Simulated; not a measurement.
# Ag3P2: one candidate of a structure search

The task: take a trial cell of Ag3P2 to zero force and stress.

Computed with an electronic-structure code (DFT PBE, scalar-relativistic, plane waves, PAW, unless a step's input says otherwise).

## Step 1: The system as given

It takes space group P-4m2 (No. 115, tetragonal). Conventional cell: a = 4.414 Å, b = 4.414 Å, c = 6.242 Å, α = 90.00°, β = 90.00°, γ = 90.00°. Ag (site symmetry -4m2) has 4 P at 2.70 Å as nearest neighbours. P (site symmetry 2mm) has 6 Ag at 2.70 Å as nearest neighbours.

As a file:

```cif
data_structure
_symmetry_space_group_name_H-M 'P 1'
_symmetry_Int_Tables_number 1
_cell_length_a 4.4140
_cell_length_b 4.4140
_cell_length_c 6.2423
_cell_angle_alpha 90.000
_cell_angle_beta 90.000
_cell_angle_gamma 90.000
_cell_volume 121.62
loop_
_atom_site_label
_atom_site_type_symbol
_atom_site_fract_x
_atom_site_fract_y
_atom_site_fract_z
_atom_site_occupancy
Ag1 Ag 0.00000 0.00000 0.00000 1
Ag2 Ag 0.50000 0.50000 0.50000 1
Ag3 Ag 0.00000 0.00000 0.50000 1
P1 P 0.50000 0.00000 0.75000 1
P2 P 0.00000 0.50000 0.25000 1
```

The cell is invented: ordered vacancies on the cation sites of antifluorite (P-4m2, No. 115). The dimensions are guesses.

## Step 2: Probe: one point on a coarse mesh

File input.yaml:

```yaml
crystal:
  lattice:
    - [4.41398052, 0.0, 0.0]
    - [0.0, 4.41398052, 0.0]
    - [0.0, 0.0, 6.24231111]
  atoms:
    - { symbol: Ag, position: [0.0, 0.0, 0.0] }
    - { symbol: Ag, position: [0.5, 0.5, 0.5] }
    - { symbol: Ag, position: [0.0, 0.0, 0.5] }
    - { symbol: P, position: [0.5, 0.0, 0.75] }
    - { symbol: P, position: [0.0, 0.5, 0.25] }
basis:
  ecutwfc: 420
kpoints:
  mp_grid: { grid: [4, 4, 4] }
hamiltonian:
  xc: pbe
scf:
  occupations: { method: gaussian, width: 0.1 }
  lower_state_search: "off"
output:
  forces: true
  stress: true
  eigenvalues: true
```

Command:

```console
> dft run input.yaml --threads 1 --pin off --max-ram 2560MiB --backend cpu --events-out ev --progress --plain --runs-dir out
```

Log (excerpt; [...] marks lines left out):

```text
[...]
SCF converged after 7 iterations
Free energy (F): -24280.915965 eV
[...]
E sigma→0 (E₀):  -24280.909291 eV
Entropy (-TS):   -0.013349 eV (-2.670 meV/atom)
Fermi energy:    7.815959 eV
[...]
--- Forces (eV/Å), atoms counted from 1 ---
  atom   1  Ag    -0.00000000     0.00000000     0.00000000
  atom   2  Ag    -0.00000000     0.00000000     0.00000000
  atom   3  Ag     0.00000000     0.00000000     0.00000000
  atom   4  P      0.00000000     0.00000000    -0.39737787
  atom   5  P      0.00000000     0.00000000     0.39737787
[...]
--- Stress (GPa, compression-positive) ---
       -8.013612       0.000000      -0.000000
        0.000000      -8.013612       0.000000
       -0.000000       0.000000      -7.420929
  P = ⅓ Tr σ = -7.8161 GPa (-78.161 kbar)
--- Band table (eV; the first three rows and the last of 18) ---
[...]
```

It took 16 s on 1 thread of Intel Xeon at 2.50GHz (Skylake/Cascade Lake), shared host; peak memory 0.36 GiB.

Read-out: pressure -7.8 GPa, largest force 0.40 eV/Å, gap on this mesh none (metal). A cheap, loose relaxation comes first.

## Step 3: Coarse relaxation

input.yaml: that of step 2 with these lines changed.

```diff
@@ -24 +24,6 @@
   eigenvalues: true
+relax:
+  adjacent_minimum: "off"
+  f_tol: 0.04
+  max_steps: 70
+  cell: { stress_tol: 0.4 }
```

Command:

```console
> dft run input.yaml --threads 1 --pin off --max-ram 2560MiB --backend cpu --events-out ev --progress --plain --runs-dir out
```

Log:

```text
Warning: RAYON_NUM_THREADS=1 ignored (pool sized by the plan → 1); use --threads N
Engine: dft, x86_64-unknown-linux-gnu
Pseudopotentials: kind: paw
Pseudopotential: Ag, paw, valence charge 19, recommended cutoff 420 eV (normal), Ag.paw
Pseudopotential: P, paw, valence charge 5, recommended cutoff 420 eV (normal), P.paw
Functional definition: PBE
  parameter kappa = 0.804
  parameter beta = 0.06672455060314922
  exchange = pbe_x(kappa = kappa, mu = beta*pi^2/3)
  correlation = pbe_c(beta = beta)
Crystal: 5 atoms, lattice volume = 121.620 Å³
Basis set: ecut = 420 eV, 2405 PW (Γ), exchange–correlation on 60×60×90 points (8 copies of the dense FFT grid, shifted against one another)
Bands: 41, of which v1, the nominal top of the filled ones, is band 34 counted from 1 (33 counted from 0)
Symmetry: 8 space group operations
Space group: P-4m2 (ITA 115), of the structure as read, at distance tolerance 5.0e-5 Å
k-points: 18 of 64 (time reversal used)
Non-local potential: Ag, projectors of the file, l = 0: 3, l = 1: 2, l = 2: 2, l = 3: 1
Non-local potential: P, projectors of the file, l = 0: 2, l = 1: 2, l = 2: 2
PAW form: soft (Blöchl's): semilocal exchange-correlation on the pseudo side does not see the compensation charge
PAW one-centre angular grid: Ag, 590 points (default); XC on 64 Gauss nodes
PAW one-centre angular grid: P, 110 points (default); XC on 64 Gauss nodes
Initial density: superposition of atomic densities (neutral atoms: chi_scale 0, normalization atom), corrected by the library's trained network
Initial wavefunctions: pseudopotential atomic-orbital guess
Functional: x = pbe(κ = 0.804, μ = 0.2195149727645171), c = pbe(β = 0.06672455060314922)
SCF iter   1: F=—  HF=-24280.915980 eV  |F-HF|=—  |Δ(HF+E_count)|=         —  Δρ=1.90e-3  dr2=5.38e-3  ethr=1.77e-3  ⟨swp⟩=6.5  Hψ=2988  notcnv=0  defer=4
preconditioner: auto → LDOS  [metal: Δε(μ)=0.072 eV  Ē_g=8.145 eV  σ=0.100 eV  W_gap=0.39  n_scr=36 (ndim 8)  ℏωp=22.1 eV  f_vac=0.120  D(μ)=2.69/eV (n_scr^D=14)  β→1.0]
SCF iter   2: F=—  HF=-24280.915899 eV  |F-HF|=—  |Δ(HF+E_count)|=   8.08e-5  Δρ=6.34e-4  dr2=3.30e-4  ethr=8.03e-6  ⟨swp⟩=3.0  Hψ=1541  notcnv=0  defer=12
SCF iter   3: F=—  HF=-24280.916019 eV  |F-HF|=—  |Δ(HF+E_count)|=   1.19e-4  Δρ=1.75e-4  dr2=4.45e-5  ethr=4.93e-7  ⟨swp⟩=2.1  Hψ=1121  notcnv=0  defer=12
SCF iter   4: F=—  HF=-24280.915970 eV  |F-HF|=—  |Δ(HF+E_count)|=   4.89e-5  Δρ=1.38e-4  dr2=2.03e-5  ethr=6.64e-8  ⟨swp⟩=2.1  Hψ=1284  notcnv=0  defer=12
SCF iter   5: F=—  HF=-24280.915965 eV  |F-HF|=—  |Δ(HF+E_count)|=   4.66e-6  Δρ=1.97e-5  dr2=5.71e-7  ethr=3.03e-8  ⟨swp⟩=2.0  Hψ=1198  notcnv=0  defer=12
SCF iter   6: F=—  HF=-24280.915965 eV  |F-HF|=—  |Δ(HF+E_count)|=   1.23e-7  Δρ=1.11e-5  dr2=1.25e-7  ethr=1.49e-10  ⟨swp⟩=11.2  Hψ=3596  notcnv=0
SCF iter   7: F=-24280.915965 eV  HF=-24280.915965 eV  |F-HF|=2.91e-11  |Δ(HF+E_count)|=   2.75e-8  Δρ=1.53e-6  dr2=2.55e-9  ethr=1.49e-10  ⟨swp⟩=4.2  Hψ=2379  notcnv=0
SCF 1 converged in 7 iterations: F = -24280.915965 eV  dr2 = 2.55e-9
relax step   1: F+E_penalty+E_count = -24280.91596511 eV  Δ(F+E_penalty+E_count) = +0.000e0 eV  max|allowed force component| = 3.974e-1 eV/Å  Δτ_max = 0.0000 Å  P = -7.816 GPa  Ω = 121.620 Å³  (7 SCF iters, dr2 threshold 1.00e-7 eV, accepted)
Crystal: 5 atoms, lattice volume = 105.353 Å³
Basis set: ecut = 420 eV, 2031 PW (Γ), exchange–correlation on 60×60×90 points (8 copies of the dense FFT grid, shifted against one another)
Initial density: handed on by an earlier stage of this run
Initial wavefunctions: those handed on with the density
iter 1 solved again at ethr=5.43e-4 eV; its pass at ethr=3.10e-3 eV (dr2=3.64e-1 eV) is discarded
SCF iter   1: F=—  HF=-24281.502894 eV  |F-HF|=—  |Δ(HF+E_count)|=         —  Δρ=1.51e-2  dr2=3.67e-1  ethr=5.43e-4  ⟨swp⟩=1.3  Hψ=3951  notcnv=0
preconditioner: auto → LDOS  [insulator: Δε(μ)=0.105 eV  Ē_g=8.780 eV  σ=0.100 eV  W_gap=0.54  n_scr=28 (ndim 8)  ℏωp=23.7 eV  f_vac=0.087  D(μ)=2.47/eV (n_scr^D=14)  ε∞_Penn≈8.3  β→1.0]
SCF iter   2: F=—  HF=-24281.434141 eV  |F-HF|=—  |Δ(HF+E_count)|=   6.88e-2  Δρ=9.29e-3  dr2=6.57e-2  ethr=5.43e-4  ⟨swp⟩=2.1  Hψ=1226  notcnv=0
SCF iter   3: F=—  HF=-24281.417138 eV  |F-HF|=—  |Δ(HF+E_count)|=   1.70e-2  Δρ=3.73e-3  dr2=1.32e-2  ethr=9.81e-5  ⟨swp⟩=2.0  Hψ=1519  notcnv=0  defer=36
SCF iter   4: F=—  HF=-24281.413820 eV  |F-HF|=—  |Δ(HF+E_count)|=   3.32e-3  Δρ=9.14e-4  dr2=9.30e-4  ethr=1.97e-5  ⟨swp⟩=2.0  Hψ=1007  notcnv=0  defer=36
SCF iter   5: F=—  HF=-24281.413603 eV  |F-HF|=—  |Δ(HF+E_count)|=   2.17e-4  Δρ=1.66e-4  dr2=3.00e-5  ethr=1.39e-6  ⟨swp⟩=2.0  Hψ=1005  notcnv=0  defer=36
SCF iter   6: F=—  HF=-24281.413617 eV  |F-HF|=—  |Δ(HF+E_count)|=   1.44e-5  Δρ=3.20e-5  dr2=8.89e-7  ethr=4.47e-8  ⟨swp⟩=2.0  Hψ=1218  notcnv=0  defer=36
SCF iter   7: F=-24281.413617 eV  HF=-24281.413617 eV  |F-HF|=2.30e-8  |Δ(HF+E_count)|=   2.11e-8  Δρ=6.45e-6  dr2=2.20e-8  ethr=7.46e-10  ⟨swp⟩=10.2  Hψ=3414  notcnv=0
SCF 2 converged in 7 iterations: F = -24281.413617 eV  dr2 = 2.20e-8
relax step   2: F+E_penalty+E_count = -24281.41361697 eV  Δ(F+E_penalty+E_count) = -4.977e-1 eV  max|allowed force component| = 2.317e-1 eV/Å  Δτ_max = 0.0129 Å  P = -0.635 GPa  Ω = 105.353 Å³  energy of the carried Pulay correction = +3.977e-3 eV  (7 SCF iters, dr2 threshold 5.00e-7 eV, accepted)
Crystal: 5 atoms, lattice volume = 103.208 Å³
Basis set: ecut = 420 eV, 1963 PW (Γ), exchange–correlation on 60×60×90 points (8 copies of the dense FFT grid, shifted against one another)
iter 1 solved again at ethr=2.39e-5 eV; its pass at ethr=3.10e-3 eV (dr2=1.60e-2 eV) is discarded
SCF iter   1: F=—  HF=-24281.430738 eV  |F-HF|=—  |Δ(HF+E_count)|=         —  Δρ=3.35e-3  dr2=1.52e-2  ethr=2.39e-5  ⟨swp⟩=2.1  Hψ=3501  notcnv=0
preconditioner: auto → LDOS  [insulator: Δε(μ)=0.109 eV  Ē_g=9.017 eV  σ=0.100 eV  W_gap=0.56  n_scr=28 (ndim 8)  ℏωp=24.0 eV  f_vac=0.081  D(μ)=2.29/eV (n_scr^D=14)  ε∞_Penn≈8.1  β→1.0]
SCF iter   2: F=—  HF=-24281.428500 eV  |F-HF|=—  |Δ(HF+E_count)|=   2.24e-3  Δρ=2.20e-3  dr2=3.47e-3  ethr=2.26e-5  ⟨swp⟩=2.0  Hψ=1336  notcnv=0
SCF iter   3: F=—  HF=-24281.427587 eV  |F-HF|=—  |Δ(HF+E_count)|=   9.13e-4  Δρ=6.43e-4  dr2=4.10e-4  ethr=5.18e-6  ⟨swp⟩=2.0  Hψ=1300  notcnv=0
SCF iter   4: F=—  HF=-24281.427519 eV  |F-HF|=—  |Δ(HF+E_count)|=   6.85e-5  Δρ=1.11e-4  dr2=1.48e-5  ethr=6.12e-7  ⟨swp⟩=2.0  Hψ=1023  notcnv=0
SCF iter   5: F=-24281.427516 eV  HF=-24281.427516 eV  |F-HF|=1.37e-7  |Δ(HF+E_count)|=   2.82e-6  Δρ=1.61e-5  dr2=2.83e-7  ethr=7.46e-10  ⟨swp⟩=6.1  Hψ=3776  notcnv=0
SCF 3 converged in 5 iterations: F = -24281.427516 eV  dr2 = 2.83e-7
relax step   3: F+E_penalty+E_count = -24281.42751587 eV  Δ(F+E_penalty+E_count) = -1.390e-2 eV  max|allowed force component| = 4.471e-2 eV/Å  Δτ_max = 0.0413 Å  P = +0.322 GPa  Ω = 103.208 Å³  energy of the carried Pulay correction = +4.544e-3 eV  (5 SCF iters, dr2 threshold 5.00e-7 eV, accepted)
Crystal: 5 atoms, lattice volume = 103.646 Å³
Basis set: ecut = 420 eV, 1979 PW (Γ), exchange–correlation on 60×60×90 points (8 copies of the dense FFT grid, shifted against one another)
iter 1 solved again at ethr=6.46e-7 eV; its pass at ethr=3.10e-3 eV (dr2=4.33e-4 eV) is discarded
SCF iter   1: F=—  HF=-24281.428019 eV  |F-HF|=—  |Δ(HF+E_count)|=         —  Δρ=6.19e-4  dr2=6.05e-4  ethr=6.46e-7  ⟨swp⟩=2.3  Hψ=3202  notcnv=0
preconditioner: auto → LDOS  [insulator: Δε(μ)=0.124 eV  Ē_g=9.017 eV  σ=0.100 eV  W_gap=0.62  n_scr=28 (ndim 8)  ℏωp=23.9 eV  f_vac=0.082  D(μ)=2.29/eV (n_scr^D=14)  ε∞_Penn≈8.0  β→1.0]
SCF iter   2: F=—  HF=-24281.427920 eV  |F-HF|=—  |Δ(HF+E_count)|=   9.91e-5  Δρ=3.93e-4  dr2=1.15e-4  ethr=6.46e-7  ⟨swp⟩=2.0  Hψ=1254  notcnv=0
SCF iter   3: F=—  HF=-24281.427928 eV  |F-HF|=—  |Δ(HF+E_count)|=   7.33e-6  Δρ=1.61e-4  dr2=2.43e-5  ethr=1.71e-7  ⟨swp⟩=2.0  Hψ=1339  notcnv=0
SCF iter   4: F=—  HF=-24281.427921 eV  |F-HF|=—  |Δ(HF+E_count)|=   6.30e-6  Δρ=3.88e-5  dr2=1.67e-6  ethr=3.62e-8  ⟨swp⟩=2.1  Hψ=1075  notcnv=0
SCF iter   5: F=-24281.427921 eV  HF=-24281.427921 eV  |F-HF|=2.83e-8  |Δ(HF+E_count)|=   3.92e-7  Δρ=5.72e-6  dr2=3.61e-8  ethr=1.86e-10  ⟨swp⟩=5.5  Hψ=3540  notcnv=0
SCF 4 converged in 5 iterations: F = -24281.427921 eV  dr2 = 3.61e-8
relax step   4: F+E_penalty+E_count = -24281.42792081 eV  Δ(F+E_penalty+E_count) = -4.049e-4 eV  max|allowed force component| = 9.023e-3 eV/Å  Δτ_max = 0.0051 Å  P = -0.066 GPa  Ω = 103.646 Å³  energy of the carried Pulay correction = +4.427e-3 eV  (5 SCF iters, dr2 threshold 1.25e-7 eV, accepted)
Basis set: ecut = 420 eV, 1979 PW (Γ), exchange–correlation on 60×60×80 points (8 copies of the dense FFT grid, shifted against one another)
Initial wavefunctions: pseudopotential atomic-orbital guess (no wavefunctions were taken with the density)
iter 1 solved again at ethr=2.70e-7 eV; its pass at ethr=3.10e-3 eV (dr2=1.81e-4 eV) is discarded
SCF iter   1: F=—  HF=-24281.423433 eV  |F-HF|=—  |Δ(HF+E_count)|=         —  Δρ=3.44e-4  dr2=1.97e-5  ethr=2.70e-7  ⟨swp⟩=3.4  Hψ=4766  notcnv=0
preconditioner: auto → LDOS  [insulator: Δε(μ)=0.123 eV  Ē_g=9.011 eV  σ=0.100 eV  W_gap=0.61  n_scr=28 (ndim 8)  ℏωp=23.9 eV  f_vac=0.082  D(μ)=2.31/eV (n_scr^D=14)  ε∞_Penn≈8.0  β→1.0]
SCF iter   2: F=—  HF=-24281.423456 eV  |F-HF|=—  |Δ(HF+E_count)|=   2.38e-5  Δρ=1.63e-4  dr2=1.85e-5  ethr=2.94e-8  ⟨swp⟩=2.0  Hψ=1349  notcnv=0
SCF iter   3: F=—  HF=-24281.423447 eV  |F-HF|=—  |Δ(HF+E_count)|=   9.75e-6  Δρ=3.82e-5  dr2=9.75e-7  ethr=2.76e-8  ⟨swp⟩=2.0  Hψ=1354  notcnv=0
SCF iter   4: F=—  HF=-24281.423443 eV  |F-HF|=—  |Δ(HF+E_count)|=   3.32e-6  Δρ=4.71e-6  dr2=1.17e-8  ethr=1.45e-9  ⟨swp⟩=2.8  Hψ=1443  notcnv=0
SCF iter   5: F=-24281.423443 eV  HF=-24281.423443 eV  |F-HF|=1.38e-9  |Δ(HF+E_count)|=   6.67e-9  Δρ=1.12e-6  dr2=1.86e-9  ethr=4.78e-12  ⟨swp⟩=7.2  Hψ=3086  notcnv=0
SCF 5 converged in 5 iterations: F = -24281.423443 eV  dr2 = 1.86e-9
relax step   5: F+E_penalty+E_count = -24281.42344331 eV  Δ(F+E_penalty+E_count) = +4.478e-3 eV  max|allowed force component| = 8.856e-3 eV/Å  Δτ_max = 0.0000 Å  P = -0.072 GPa  Ω = 103.646 Å³  stress off target by 8.04e-2 GPa  SCF on the basis re-selected at this cell (its energy is not comparable with the rows above)  (5 SCF iters)
basis re-selected at this cell: Δ(F+E_penalty+E_count) = +4.478e-3 eV, ΔP = -0.006 GPa vs the last step (what re-selecting the basis moved, of the pressure what is left beyond the Pulay correction that the steps carried, after the strain that the cell walked since its last selection, with what the two solves' SCF thresholds leave and, on support functions, any second-order correction that the steps lacked; it is no measure of the basis error at this ecutwfc). The dense FFT grid was sized anew with the basis: this SCF ran on 30×30×40 points, the steps before it on 30×30×45, so part of this shift can come from that change (see relax.cell in the input reference). This SCF's stress stands 8.04e-2 GPa from its target on what of the cell is left free (relax.cell.stress_tol is 4.00e-1 GPa) and its largest allowed force component is 8.86e-3 eV/Å (relax.f_tol is 4.00e-2 eV/Å): within both
SCF converged after 5 iterations
Free energy (F): -24281.423443 eV
Harris-Foulkes:  -24281.423443 eV  (|F-HF|=1.38e-9)
Internal energy: -24281.411896 eV  (E = F + TS)
E sigma→0 (E₀):  -24281.417670 eV
Entropy (-TS):   -0.011547 eV (-2.309 meV/atom)
Fermi energy:    10.211207 eV
--- Per-component energies (eV) ---
  E_band       = -1059.854167
  E_kinetic    = 1715.736601
  E_local      = -9897.043838  (includes V_loc(G=0)·N_el)
  E_nonlocal   = 305.568533
  E_hartree    = 4442.265861
  E_xc         = -675.229011
  E_vxc        = -823.202913  (∫ρ·V_xc dr)
  E_paw        = -12842.251958  (= ΣΔE_a)
  E_vpaw       = -1245.446600  (= ΣTr[D̂ρ^β])
  E_aug_tail   = 0.000940  (compensation charges beyond the density's cutoff)
  E_ewald      = -7330.459023
  E_smearing   = -0.011547  (= −TS)
  E_closure    = 0.000000  (closes the sum)
  Σ components = -24281.423443   (vs F -24281.423443, Δ=0.00e0)
--- Forces (eV/Å), atoms counted from 1 ---
  atom   1  Ag     0.00000000     0.00000000     0.00000000
  atom   2  Ag     0.00000000     0.00000000    -0.00000000
  atom   3  Ag    -0.00000000     0.00000000    -0.00000000
  atom   4  P     -0.00000000     0.00000000    -0.00885627
  atom   5  P     -0.00000000     0.00000000     0.00885627
  max |Σ_I F_I| component: 1.65e-16 eV/Å
--- Stress (GPa, compression-positive) ---
       -0.080388       0.000000      -0.000000
        0.000000      -0.080388       0.000000
       -0.000000       0.000000      -0.056109
  P = ⅓ Tr σ = -0.0723 GPa (-0.723 kbar)
--- Band table (eV; the first three rows and the last of 18) ---
  k-point 0: bands = ["-81.8588", "-81.7275", "-81.6881", "-45.3519", "-45.3401", "-45.3401", "-45.2059", "-45.1925", "-45.1925", "-45.1685", "-45.1685", "-45.1228", "-0.9687", "0.0687", "4.2167", "4.3185", "4.3185", "4.4702", "4.6853", "4.9686", "5.7090", "5.7090", "6.0915", "6.1247", "6.2737", "6.2737", "6.4965", "6.6355", "7.2956", "8.1505", "8.8056", "8.8056", "11.8432", "11.8517", "11.9821", "11.9821", "13.6401", "14.2550", "15.5592", "15.5592", "15.8980"]
  k-point 1: bands = ["-81.8588", "-81.7275", "-81.6881", "-45.3486", "-45.3401", "-45.3401", "-45.2094", "-45.1925", "-45.1925", "-45.1685", "-45.1685", "-45.1228", "-0.8359", "-0.0824", "4.2029", "4.3978", "4.4272", "4.4272", "4.6891", "5.1540", "5.5322", "5.5322", "5.8979", "6.1189", "6.1936", "6.1936", "6.4769", "6.6299", "7.2955", "8.5172", "9.2356", "9.2356", "10.6682", "11.4647", "11.4647", "13.1138", "13.7769", "14.4316", "15.4808", "16.1343", "16.1343"]
  k-point 2: bands = ["-81.8588", "-81.7276", "-81.6881", "-45.3450", "-45.3401", "-45.3401", "-45.2130", "-45.1925", "-45.1925", "-45.1685", "-45.1685", "-45.1228", "-0.5880", "-0.3493", "4.1928", "4.3279", "4.5849", "4.5849", "4.6930", "5.2944", "5.2944", "5.5458", "5.6353", "6.1132", "6.1480", "6.1480", "6.2648", "6.6299", "7.2955", "9.3541", "9.6875", "9.8998", "9.8998", "10.7317", "10.7317", "13.7599", "14.0800", "14.7172", "15.0097", "17.0369", "17.0369"]
  k-point 17: bands = ["-81.8587", "-81.7276", "-81.6882", "-45.3448", "-45.3429", "-45.3429", "-45.2129", "-45.1931", "-45.1931", "-45.1669", "-45.1669", "-45.1229", "0.0828", "0.0828", "4.4319", "4.5871", "5.0416", "5.2566", "5.2713", "5.2713", "5.3714", "5.9066", "5.9464", "5.9759", "6.0430", "6.3039", "6.3039", "6.7620", "6.7620", "7.0721", "7.9607", "7.9607", "8.4946", "8.6545", "9.0736", "15.9724", "15.9724", "16.1400", "16.2327", "16.5260", "16.9446"]
--- Relaxed structure (4 steps of the walk, 4 accepted, 1 SCFs on fresh bases) ---
  F+E_penalty+E_count = -24281.42344331 eV   max|allowed force component| = 8.856e-3 eV/Å   (the final SCF, on the basis selected at the relaxed cell)
  cell:  # Å, volume = 103.6464 Å³
    - [4.177439381372285, 0.0, 4.1179404460334864e-33]
    - [0.0, 4.177439381372285, 0.0]
    - [5.823647222755117e-33, 0.0, 5.939279731944118]
  atoms:
    - { symbol: Ag, position: [4.777758487035695e-34, 0.0, -1.6673857922888506e-19] }
    - { symbol: Ag, position: [0.5, 0.5, 0.5000000000000001] }
    - { symbol: Ag, position: [-4.712309740637947e-34, 0.0, 0.5000000000000001] }
    - { symbol: P, position: [0.5, 0.0, 0.7553650737372184] }
    - { symbol: P, position: [-4.581412247842455e-35, 0.5, 0.24463492626278183] }
```

Run time: 90 s. Hardware: 1 thread of Intel Xeon at 2.50GHz (Skylake/Cascade Lake), shared host; peak memory 0.39 GiB.

Relaxation path:

| step | energy from step 1 (eV/cell) | largest force component (eV/Å) | pressure (GPa) | volume (Å³) |
| --- | --- | --- | --- | --- |
| 1 | 0.0000 | 0.3974 | -7.82 | 121.62 |
| 2 | -0.4977 | 0.2317 | -0.63 | 105.35 |
| 3 | -0.5116 | 0.0447 | 0.32 | 103.21 |
| 4 | -0.5120 | 0.0090 | -0.07 | 103.65 |
| 5 | -0.5075 | 0.0089 | -0.07 | 103.65 |

Step 1 is the start. Step 5 repeats the geometry before it on a plane-wave basis chosen anew for that cell, so its energy need not be comparable with the rows above.

|  | before | after | change |
| --- | --- | --- | --- |
| a (Å) | 4.414 | 4.177 | -5.4 % |
| b (Å) | 4.414 | 4.177 | -5.4 % |
| c (Å) | 6.242 | 5.939 | -4.9 % |
| volume (Å³/atom) | 24.32 | 20.73 | -14.8 % |
| shortest distance (Å) | 2.703 | 2.544 | -5.9 % |
| space group (0.01 Å) | P-4m2 | P-4m2 | same |

Forces and stress were held to the start's 8 operations: a distortion of lower symmetry was not tested.

[end of part 1 of 2]
